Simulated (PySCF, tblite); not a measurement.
# C7H7Cl4Ga, a cluster of ions as drawn: infrared bands, interaction energy and NMR shifts

Wanted: the infrared bands, interaction energy and NMR shifts for `c1ccc[cH+]cc1` with `[Cl][Ga-]([Cl])([Cl])[Cl]`.

Computed with tblite 0.8.0 and PySCF 2.14.0; each step states its level. No surroundings beyond the atoms listed, unless a continuum is named. Atoms count from 0, parts from 1.

## (1) The system as given

19 atoms, charge 0, multiplicity 1; geometry: rigid parts in contact. Parts: 1 = atoms 0–13, `c1ccc[cH+]cc1`, charge 1; 2 = atoms 14–18, `[Cl][Ga-]([Cl])([Cl])[Cl]`, charge -1.

## (2) Search for minima with GFN2-xTB

Job settings and geometry (Å):

```
{"job": {"kind": "dock", "xc": "GFN2-xTB", "basis": "xTB"}, "charge": 0, "multiplicity": 1, "parts": [{"atoms": "0-13", "charge": 1, "multiplicity": 1}, {"atoms": "14-18", "charge": -1, "multiplicity": 1}]}
C     -1.506322    -0.547617     0.026547
C     -1.367340     0.836186     0.002907
C     -0.198791     1.590351    -0.022294
C      1.119673     1.146920    -0.030307
C      1.594976    -0.160337    -0.016101
C      0.869265    -1.346750     0.010416
C     -0.510893    -1.519142     0.030145
H     -2.524978    -0.917534     0.044077
H     -2.291977     1.401873     0.004115
H     -0.333992     2.665909    -0.037537
H      1.876479     1.922735    -0.051085
H      2.673420    -0.268603    -0.027688
H      1.456846    -2.257568     0.016319
H     -0.856367    -2.546422     0.050489
Cl    -1.682487    -0.041108    -2.491084
Ga    -0.257296    -1.180310    -3.669345
Cl    -0.540661    -0.741376    -5.777540
Cl     1.761226    -0.634881    -3.082405
Cl    -0.566123    -3.302663    -3.326429
```

With the program's defaults for keys left out, this is: GFN2-xTB search for minima from random contacts, gas phase.

The run is started by

```sh
$ OMP_NUM_THREADS=1 python cluster_run.py task.json out
```

The driver reads the jobs from task.json and runs them one after another.

What it wrote:

```text
step      E/eV     max force
  0   -1037.16588    0.985
  1   -1037.19283    0.809
  2   -1037.23272    0.419
  3   -1037.24900    0.307
  4   -1037.25698    0.334
  5   -1037.26617    0.258
  6   -1037.27465    0.301
  7   -1037.28105    0.225
  8   -1037.28491    0.223
  9   -1037.28766    0.174
 10   -1037.29024    0.142
 11   -1037.29234    0.108
 12   -1037.29396    0.105
 13   -1037.29572    0.120
 14   -1037.29823    0.171
 15   -1037.30130    0.173
 16   -1037.30423    0.160
 17   -1037.30665    0.136
 18   -1037.30891    0.140
 19   -1037.31127    0.134
 20   -1037.31360    0.134
 21   -1037.31574    0.184
 22   -1037.31805    0.198
 23   -1037.32107    0.177
 24   -1037.32481    0.159
 25   -1037.32881    0.194
 26   -1037.33290    0.222
 27   -1037.33681    0.186
 28   -1037.34017    0.153
 29   -1037.34266    0.109
 30   -1037.34409    0.088
 31   -1037.34504    0.082
 32   -1037.34611    0.083
 33   -1037.34733    0.087
 34   -1037.34846    0.082
 35   -1037.34947    0.077
 36   -1037.35060    0.079
 37   -1037.35217    0.107
 38   -1037.35409    0.113
 39   -1037.35592    0.103
 40   -1037.35753    0.097
 41   -1037.35913    0.110
 42   -1037.36105    0.127
 43   -1037.36287    0.129
 44   -1037.36429    0.096
 45   -1037.36550    0.093
 46   -1037.36708    0.112
 47   -1037.36900    0.131
 48   -1037.37066    0.100
 49   -1037.37157    0.064
 50   -1037.37209    0.056
 51   -1037.37254    0.043
 52   -1037.37303    0.049
 53   -1037.37346    0.059
 54   -1037.37385    0.058
 55   -1037.37429    0.043
 56   -1037.37478    0.044
 57   -1037.37520    0.041
 58   -1037.37548    0.036
 59   -1037.37569    0.030
 60   -1037.37593    0.030
 61   -1037.37623    0.032
 62   -1037.37655    0.033
 63   -1037.37681    0.037
 64   -1037.37703    0.029
 65   -1037.37726    0.033
 66   -1037.37761    0.039
 67   -1037.37808    0.052
 68   -1037.37859    0.069
 69   -1037.37903    0.065
 70   -1037.37942    0.046
 71   -1037.37980    0.045
 72   -1037.38021    0.038
 73   -1037.38063    0.045
 74   -1037.38101    0.045
 75   -1037.38137    0.036
 76   -1037.38172    0.034
 77   -1037.38203    0.037
 78   -1037.38229    0.039
 79   -1037.38252    0.037
 80   -1037.38276    0.037
 81   -1037.38302    0.034
 82   -1037.38327    0.030
 83   -1037.38349    0.035
 84   -1037.38369    0.031
 85   -1037.38388    0.029
 86   -1037.38404    0.026
 87   -1037.38418    0.027
 88   -1037.38431    0.030
 89   -1037.38444    0.037
 90   -1037.38458    0.035
 91   -1037.38469    0.025
 92   -1037.38478    0.021
 93   -1037.38487    0.025
 94   -1037.38499    0.032
 95   -1037.38513    0.041
 96   -1037.38531    0.039
 97   -1037.38551    0.031
 98   -1037.38570    0.026
 99   -1037.38587    0.026
100   -1037.38602    0.029
101   -1037.38615    0.033
102   -1037.38628    0.030
103   -1037.38646    0.034
104   -1037.38675    0.043
105   -1037.38711    0.049
106   -1037.38748    0.037
107   -1037.38775    0.039
108   -1037.38795    0.033
109   -1037.38815    0.037
110   -1037.38833    0.031
111   -1037.38847    0.019
112   -1037.38854    0.020
113   -1037.38861    0.019
114   -1037.38869    0.025
115   -1037.38880    0.025
116   -1037.38892    0.033
117   -1037.38905    0.032
118   -1037.38921    0.027
119   -1037.38939    0.034
120   -1037.38959    0.040
121   -1037.38980    0.048
122   -1037.39001    0.044
123   -1037.39028    0.033
124   -1037.39059    0.034
125   -1037.39086    0.037
126   -1037.39107    0.037
127   -1037.39128    0.038
128   -1037.39155    0.052
129   -1037.39189    0.052
130   -1037.39227    0.068
131   -1037.39269    0.076
132   -1037.39323    0.061
133   -1037.39393    0.086
134   -1037.39478    0.092
135   -1037.39572    0.082
136   -1037.39683    0.086
137   -1037.39794    0.095
138   -1037.39917    0.090
139   -1037.40032    0.079
140   -1037.40186    0.112
141   -1037.40328    0.132
142   -1037.40602    0.124
143   -1037.40795    0.117
144   -1037.40919    0.156
145   -1037.41106    0.072
146   -1037.41241    0.075
147   -1037.41421    0.144
148   -1037.41623    0.175
149   -1037.41943    0.166
150   -1037.42243    0.147
151   -1037.42527    0.214
152   -1037.42521    0.230
153   -1037.42897    0.193
154   -1037.43084    0.183
155   -1037.43379    0.126
156   -1037.43654    0.117
157   -1037.43824    0.129
158   -1037.44076    0.106
159   -1037.44359    0.083
160   -1037.44551    0.082
161   -1037.44701    0.077
162   -1037.44801    0.065
163   -1037.44869    0.059
164   -1037.44936    0.053
165   -1037.45018    0.060
166   -1037.45110    0.057
167   -1037.45183    0.061
168   -1037.45234    0.044
169   -1037.45284    0.050
170   -1037.45340    0.057
171   -1037.45398    0.058
172   -1037.45445    0.049
173   -1037.45493    0.048
174   -1037.45551    0.044
175   -1037.45637    0.059
176   -1037.45729    0.061
177   -1037.45823    0.067
178   -1037.45910    0.067
179   -1037.46002    0.064
180   -1037.46081    0.050
181   -1037.46135    0.035
182   -1037.46158    0.032
183   -1037.46174    0.028
184   -1037.46193    0.024
185   -1037.46215    0.031
186   -1037.46233    0.034
187   -1037.46247    0.025
188   -1037.46257    0.020
189   -1037.46264    0.017
190   -1037.46268    0.015

distinct minima (kcal/mol above the lowest): 0.00 0.93 3.12
binding energy -81.913 kcal/mol
```

Along the way:

```tsv
step	energy from step 0 (eV)	largest force (eV/Å)
0	0.0000	0.9840
7	-0.1152	0.2247
14	-0.1324	0.1711
21	-0.1499	0.1833
28	-0.1743	0.1528
35	-0.1836	0.0779
42	-0.1952	0.1273
49	-0.2057	0.0640
56	-0.2089	0.0437
63	-0.2109	0.0373
70	-0.2135	0.0461
77	-0.2161	0.0369
84	-0.2178	0.0320
91	-0.2188	0.0254
98	-0.2198	0.0263
105	-0.2212	0.0481
112	-0.2227	0.0196
119	-0.2235	0.0335
126	-0.2252	0.0369
133	-0.2280	0.0857
140	-0.2360	0.1125
147	-0.2483	0.1439
154	-0.2650	0.1828
161	-0.2811	0.0770
168	-0.2865	0.0447
175	-0.2905	0.0586
182	-0.2957	0.0323
189	-0.2968	0.0171
190	-0.2968	0.0153
```

Distances of close pairs at the start and the end, largest changes first:

```tsv
bond	before (Å)	after (Å)	change (Å)
C4–Cl17	3.107	1.890	-1.217
Ga15–Cl17	2.172	2.499	+0.328
C3–C4	1.391	1.475	+0.084
C4–C5	1.391	1.475	+0.084
Ga15–Cl18	2.172	2.114	-0.058
Cl14–Ga15	2.172	2.115	-0.057
Ga15–Cl16	2.172	2.116	-0.056
C2–C3	1.391	1.343	-0.048
```

Bonds that formed: C4–Cl17.

Contacts between the parts in the structure taken on (a selection, picked against the atoms' radii; other short pairs can be missing):

```tsv
atoms	distance (Å)	kind (by distance and angle)	angle (°)
C4···Cl17	1.89	bonding distance	–
```

Minima and a leading contact of each: 0.00 kcal/mol, C4···Cl17 1.89 Å (bond); 0.93 kcal/mol, C1···Cl18 2.50 Å (inside the van der Waals sum); 3.12 kcal/mol, C2···Cl17 1.86 Å (bond).

## (3) Harmonic vibrations: GFN2-xTB

Job settings and geometry (Å):

```
{"job": {"kind": "ir", "xc": "GFN2-xTB", "basis": "xTB"}, "charge": 0, "multiplicity": 1, "parts": [{"atoms": "0-13", "charge": 1, "multiplicity": 1}, {"atoms": "14-18", "charge": -1, "multiplicity": 1}]}
C     -1.293249    -0.941308    -0.022445
C     -1.332652     0.375885    -0.335723
C     -0.255831     1.305318    -0.182100
C      1.058082     1.031381    -0.234470
C      1.625961    -0.285487    -0.578458
C      1.130244    -1.355992     0.306362
C     -0.166525    -1.648211     0.501832
H     -2.218995    -1.499603    -0.059269
H     -2.289252     0.804889    -0.605011
H     -0.548892     2.334351    -0.020429
H      1.772804     1.825479    -0.070486
H      2.714176    -0.259406    -0.611891
H      1.888385    -1.964796     0.778839
H     -0.399599    -2.517892     1.102719
Cl    -1.536173     1.383341    -3.538792
Ga    -0.846707    -0.599775    -3.791739
Cl     0.232816    -0.994360    -5.568170
Cl     1.207573    -0.708313    -2.372412
Cl    -2.027507    -2.185839    -3.045160
```

Level: GFN2-xTB harmonic vibrations, gas phase.

What it wrote:

```text
mode    cm-1     km/mol
  1     -12.6      0.00
  2      41.6      0.02
  3      49.2      0.38
  4      66.2      0.13
  5      70.2      0.40
  6      87.8      1.85
  7     107.0      8.75
  8     108.0      7.72
  9     129.7     19.04
 10     157.3     22.96
 11     179.5      3.77
 12     236.6      0.66
 13     303.9      3.86
 14     312.2      0.28
 15     357.5     24.77
 16     363.2     49.05
 17     365.2     48.31
 18     406.5     14.54
 19     413.6      0.71
 20     494.2     13.68
 21     582.8      0.05
 22     732.4     61.27
 23     784.7      6.38
 24     814.1      1.11
 25     835.1     25.75
 26     847.6      0.22
 27     904.0      3.55
 28     919.9      0.20
 29     931.7      4.55
 30     932.0     17.13
 31     999.5     13.70
 32    1009.2      0.05
 33    1137.4      0.10
 34    1166.7     54.38
 35    1221.9      1.68
 36    1231.0      0.17
 37    1238.7      0.79
 38    1295.7      1.84
 39    1323.7      0.80
 40    1362.9      1.33
 41    1409.0      0.14
 42    1543.4     42.72
 43    1635.3      1.03
 44    1638.9      4.16
 45    2988.5      2.35
 46    3056.3      0.91
 47    3057.5      5.68
 48    3062.5      2.35
 49    3071.2     22.58
 50    3074.7     16.58
 51    3077.5      1.12
```

The strongest bands and the atoms that carry them:

```tsv
cm⁻¹	km/mol	atoms
363	49.0	Cl16 41 %, Ga15 40 %, Cl14 14 %
365	48.3	Ga15 41 %, Cl18 35 %, Cl14 24 %
732	61.3	H8 15 %, H7 15 %, H9 11 %, C3 11 %
835	25.8	C5 17 %, C3 16 %, H8 13 %, H7 13 %
1167	54.4	H11 88 %
1543	42.7	C0 29 %, C1 28 %, C6 12 %, C2 12 %
```

Strongest bands of the parts alone (cm⁻¹, km/mol): part 1: 635 (102), 1404 (23), 1405 (23); part 2: 307 (66), 307 (66), 307 (66). Tight-binding stretches of bonds to Ge, As and heavier atoms can be hundreds of cm⁻¹ off.

On forming the cluster at 298.15 K and 1 atm (harmonic, kcal/mol): zero-point energy +0.99, all enthalpy terms beyond the electronic energy +0.62, −TΔS +11.67. 1 imaginary mode is left out of these sums, so they are rough.

## (4) Counterpoise and decomposition: PBE0-D3(BJ)/def2-SVP

The job, as its differences from that of step 3:

```diff
@@ -1,2 +1,2 @@
-{"job": {"kind": "ir", "xc": "GFN2-xTB", "basis": "xTB"}, "charge": 0, "multiplicity": 1, "parts": [{"atoms": "0-13", "charge": 1, "multiplicity": 1}, {"atoms": "14-18", "charge": -1, "multiplicity": 1}]}
+{"job": {"kind": "inter", "xc": "PBE0", "basis": "def2-SVP", "disp": "d3bj", "pairs": false}, "charge": 0, "multiplicity": 1, "parts": [{"atoms": "0-13", "charge": 1, "multiplicity": 1}, {"atoms": "14-18", "charge": -1, "multiplicity": 1}]}
 C     -1.293249    -0.941308    -0.022445
```

Method: PBE0-D3(BJ)/def2-SVP interaction energy, counterpoise and uncorrected, gas phase.

What it wrote:

```text
part 1, own basis, geometry of the cluster
coarse grid: 11944 points
cycle   1  E = -270.0262382799  dE =  1.259e+00  |g| = 2.105e-01  |ddm| = 4.190e+00
cycle   2  E = -269.9994817894  dE =  2.676e-02  |g| = 3.722e-01  |ddm| = 7.059e-01
cycle   3  E = -270.0411949038  dE = -4.171e-02  |g| = 3.579e-02  |ddm| = 4.401e-01
cycle   4  E = -270.0414515705  dE = -2.567e-04  |g| = 2.379e-02  |ddm| = 6.339e-02
cycle   5  E = -270.0416077230  dE = -1.562e-04  |g| = 4.444e-03  |ddm| = 2.966e-02
cycle   6  E = -270.0416130770  dE = -5.354e-06  |g| = 5.757e-04  |ddm| = 5.870e-03
final grid: 116064 points
cycle   7  E = -270.0841778374  dE = -2.936e-05  |g| = 6.090e-03  |ddm| = 3.067e-02
cycle   8  E = -270.0841792963  dE = -1.459e-06  |g| = 5.826e-03  |ddm| = 1.354e-02
cycle   9  E = -270.0841886062  dE = -9.310e-06  |g| = 5.972e-04  |ddm| = 7.304e-03
cycle  10  E = -270.0841886738  dE = -6.758e-08  |g| = 3.346e-04  |ddm| = 1.021e-03
cycle  11  E = -270.0841887085  dE = -3.471e-08  |g| = 5.553e-05  |ddm| = 4.461e-04
cycle  12  E = -270.0841887093  dE = -7.373e-10  |g| = 2.781e-05  |ddm| = 8.761e-05
converged SCF energy = -270.0841887093

part 2, own basis, geometry of the cluster
coarse grid: 32680 points
cycle   1  E = -3764.1920261495  dE = -3.185e-01  |g| = 6.900e-01  |ddm| = 2.523e+00
cycle   2  E = -3764.1363109395  dE =  5.572e-02  |g| = 9.106e-01  |ddm| = 1.613e+00
cycle   3  E = -3764.2862420724  dE = -1.499e-01  |g| = 7.503e-02  |ddm| = 9.346e-01
cycle   4  E = -3764.2875137448  dE = -1.272e-03  |g| = 9.546e-03  |ddm| = 9.536e-02
cycle   5  E = -3764.2875331802  dE = -1.944e-05  |g| = 1.946e-03  |ddm| = 1.110e-02
cycle   6  E = -3764.2875342324  dE = -1.052e-06  |g| = 4.381e-04  |ddm| = 3.329e-03
final grid: 60280 points
cycle   7  E = -3764.2875719463  dE = -3.041e-08  |g| = 4.422e-04  |ddm| = 1.330e-03
cycle   8  E = -3764.2875719388  dE =  7.460e-09  |g| = 5.056e-04  |ddm| = 1.180e-03
cycle   9  E = -3764.2875719951  dE = -5.626e-08  |g| = 5.466e-05  |ddm| = 5.802e-04
cycle  10  E = -3764.2875719956  dE = -4.829e-10  |g| = 3.849e-06  |ddm| = 5.302e-05
converged SCF energy = -3764.2875719956

part 1, own basis, relaxed alone
coarse grid: 11944 points
cycle   1  E = -270.0978916334  dE =  1.282e+00  |g| = 1.163e-01  |ddm| = 4.452e+00
cycle   2  E = -270.1031114755  dE = -5.220e-03  |g| = 1.305e-02  |ddm| = 5.519e-01
cycle   3  E = -270.1031662066  dE = -5.473e-05  |g| = 4.573e-03  |ddm| = 4.219e-02
cycle   4  E = -270.1031714678  dE = -5.261e-06  |g| = 9.476e-04  |ddm| = 6.608e-03
final grid: 116064 points
cycle   5  E = -270.1439389632  dE = -2.624e-05  |g| = 5.258e-03  |ddm| = 3.401e-02
cycle   6  E = -270.1439401689  dE = -1.206e-06  |g| = 4.975e-03  |ddm| = 1.100e-02
cycle   7  E = -270.1439469785  dE = -6.810e-06  |g| = 7.571e-04  |ddm| = 5.682e-03
cycle   8  E = -270.1439471292  dE = -1.507e-07  |g| = 2.968e-04  |ddm| = 1.182e-03
cycle   9  E = -270.1439471567  dE = -2.748e-08  |g| = 3.292e-05  |ddm| = 3.732e-04
cycle  10  E = -270.1439471568  dE = -1.347e-10  |g| = 2.504e-05  |ddm| = 5.772e-05
converged SCF energy = -270.1439471568

part 2, own basis, relaxed alone
coarse grid: 32680 points
cycle   1  E = -3764.2296782257  dE = -3.236e-01  |g| = 6.633e-01  |ddm| = 2.528e+00
cycle   2  E = -3764.1901401957  dE =  3.954e-02  |g| = 8.498e-01  |ddm| = 1.420e+00
cycle   3  E = -3764.3110593938  dE = -1.209e-01  |g| = 7.311e-02  |ddm| = 7.990e-01
cycle   4  E = -3764.3122030550  dE = -1.144e-03  |g| = 6.750e-03  |ddm| = 8.814e-02
cycle   5  E = -3764.3122124219  dE = -9.367e-06  |g| = 3.230e-04  |ddm| = 7.046e-03
final grid: 60280 points
cycle   6  E = -3764.3121970667  dE = -3.769e-08  |g| = 2.958e-04  |ddm| = 8.855e-04
cycle   7  E = -3764.3121970630  dE =  3.722e-09  |g| = 3.626e-04  |ddm| = 3.740e-04
cycle   8  E = -3764.3121970764  dE = -1.343e-08  |g| = 2.425e-05  |ddm| = 1.958e-04
cycle   9  E = -3764.3121970765  dE = -1.237e-10  |g| = 5.292e-06  |ddm| = 3.467e-05
converged SCF energy = -3764.3121970765

cluster
final grid: 176336 points
cycle   1  E = -4034.5016252997  dE = -1.659e-01  |g| = 3.779e-01  |ddm| = 2.482e+00
cycle   2  E = -4034.4870146021  dE =  1.461e-02  |g| = 4.530e-01  |ddm| = 1.700e+00
cycle   3  E = -4034.5489639478  dE = -6.195e-02  |g| = 4.693e-02  |ddm| = 7.984e-01
cycle   4  E = -4034.5494299163  dE = -4.660e-04  |g| = 2.360e-02  |ddm| = 8.581e-02
cycle   5  E = -4034.5495323548  dE = -1.024e-04  |g| = 1.138e-02  |ddm| = 3.625e-02
cycle   6  E = -4034.5495650113  dE = -3.266e-05  |g| = 3.634e-03  |ddm| = 1.694e-02
cycle   7  E = -4034.5495683888  dE = -3.377e-06  |g| = 1.094e-03  |ddm| = 5.465e-03
cycle   8  E = -4034.5495687577  dE = -3.690e-07  |g| = 2.399e-04  |ddm| = 2.232e-03
cycle   9  E = -4034.5495687747  dE = -1.692e-08  |g| = 1.098e-04  |ddm| = 5.380e-04
cycle  10  E = -4034.5495687781  dE = -3.403e-09  |g| = 4.569e-05  |ddm| = 2.034e-04
cycle  11  E = -4034.5495687787  dE = -6.294e-10  |g| = 1.236e-05  |ddm| = 7.357e-05
converged SCF energy = -4034.5495687787

part 1 in the basis of the cluster
final grid: 176336 points
cycle   1  E = -270.0856769141  dE = -1.486e-03  |g| = 4.065e-03  |ddm| = 4.591e-01
cycle   2  E = -270.0856809231  dE = -4.009e-06  |g| = 2.601e-03  |ddm| = 2.186e-02
cycle   3  E = -270.0856818605  dE = -9.374e-07  |g| = 1.752e-03  |ddm| = 6.060e-03
cycle   4  E = -270.0856826906  dE = -8.301e-07  |g| = 6.243e-04  |ddm| = 2.565e-03
cycle   5  E = -270.0856828064  dE = -1.158e-07  |g| = 1.388e-04  |ddm| = 9.000e-04
cycle   6  E = -270.0856828114  dE = -4.953e-09  |g| = 2.737e-05  |ddm| = 1.495e-04
cycle   7  E = -270.0856828116  dE = -2.066e-10  |g| = 7.783e-06  |ddm| = 4.377e-05
converged SCF energy = -270.0856828116

part 2 in the basis of the cluster
final grid: 176336 points
cycle   1  E = -3764.2986362204  dE = -1.107e-02  |g| = 2.465e-02  |ddm| = 7.938e-01
cycle   2  E = -3764.2988028515  dE = -1.666e-04  |g| = 1.699e-02  |ddm| = 9.749e-02
cycle   3  E = -3764.2988822040  dE = -7.935e-05  |g| = 3.316e-03  |ddm| = 2.825e-02
cycle   4  E = -3764.2988853359  dE = -3.132e-06  |g| = 1.058e-03  |ddm| = 6.678e-03
cycle   5  E = -3764.2988856506  dE = -3.147e-07  |g| = 6.977e-05  |ddm| = 2.045e-03
cycle   6  E = -3764.2988856519  dE = -1.231e-09  |g| = 3.130e-05  |ddm| = 1.235e-04
cycle   7  E = -3764.2988856521  dE = -2.583e-10  |g| = 1.307e-05  |ddm| = 5.828e-05
converged SCF energy = -3764.2988856521

Interaction energy (kcal/mol)
  counterpoise     -109.605
  uncorrected      -117.642
  dispersion part    -6.065
  deformation        52.888
  binding           -56.716

Decomposition of the uncorrected value (kcal/mol)
  electrostatic    -164.036
  Pauli             186.649
  orbital          -134.190
  dispersion         -6.065

Charge of each part in the cluster: 0.506 -0.506
```

Wall time 75 s (1 thread of Intel Xeon 6975P-C, shared host); peak memory 0.96 GiB.

Contacts at this geometry (a selection, picked against the atoms' radii; other short pairs can be missing):

```tsv
atoms	distance (Å)	kind (by distance and angle)	angle (°)
C4···Cl17	1.89	bonding distance	–
```

The decomposition goes in steps from the parts' own densities: electrostatics between them unchanged, then the rise on making their orbitals orthogonal (called Pauli here; it holds the exchange-correlation between the parts too, so it can be small or negative at long range), then orbital relaxation, then the dispersion term. Charges of the parts share the cluster's density out in proportion to the parts' own densities.

The SCF energies in the log hold no dispersion term; the tabulated energies do.

The parts:

```tsv
part	SMILES	deformation (kcal/mol)	HOMO alone (eV)	charge in the cluster (e)
1	c1ccc[cH+]cc1	37.39	-13.88	0.506
2	[Cl][Ga-]([Cl])([Cl])[Cl]	15.50	-3.97	-0.506
```

At this geometry C4 and Cl17 of different parts are bonded (1.89 Å), so this energy is mostly that of cutting a chemical bond between strained fragments, not an intermolecular interaction.

[end of part 1 of 3]
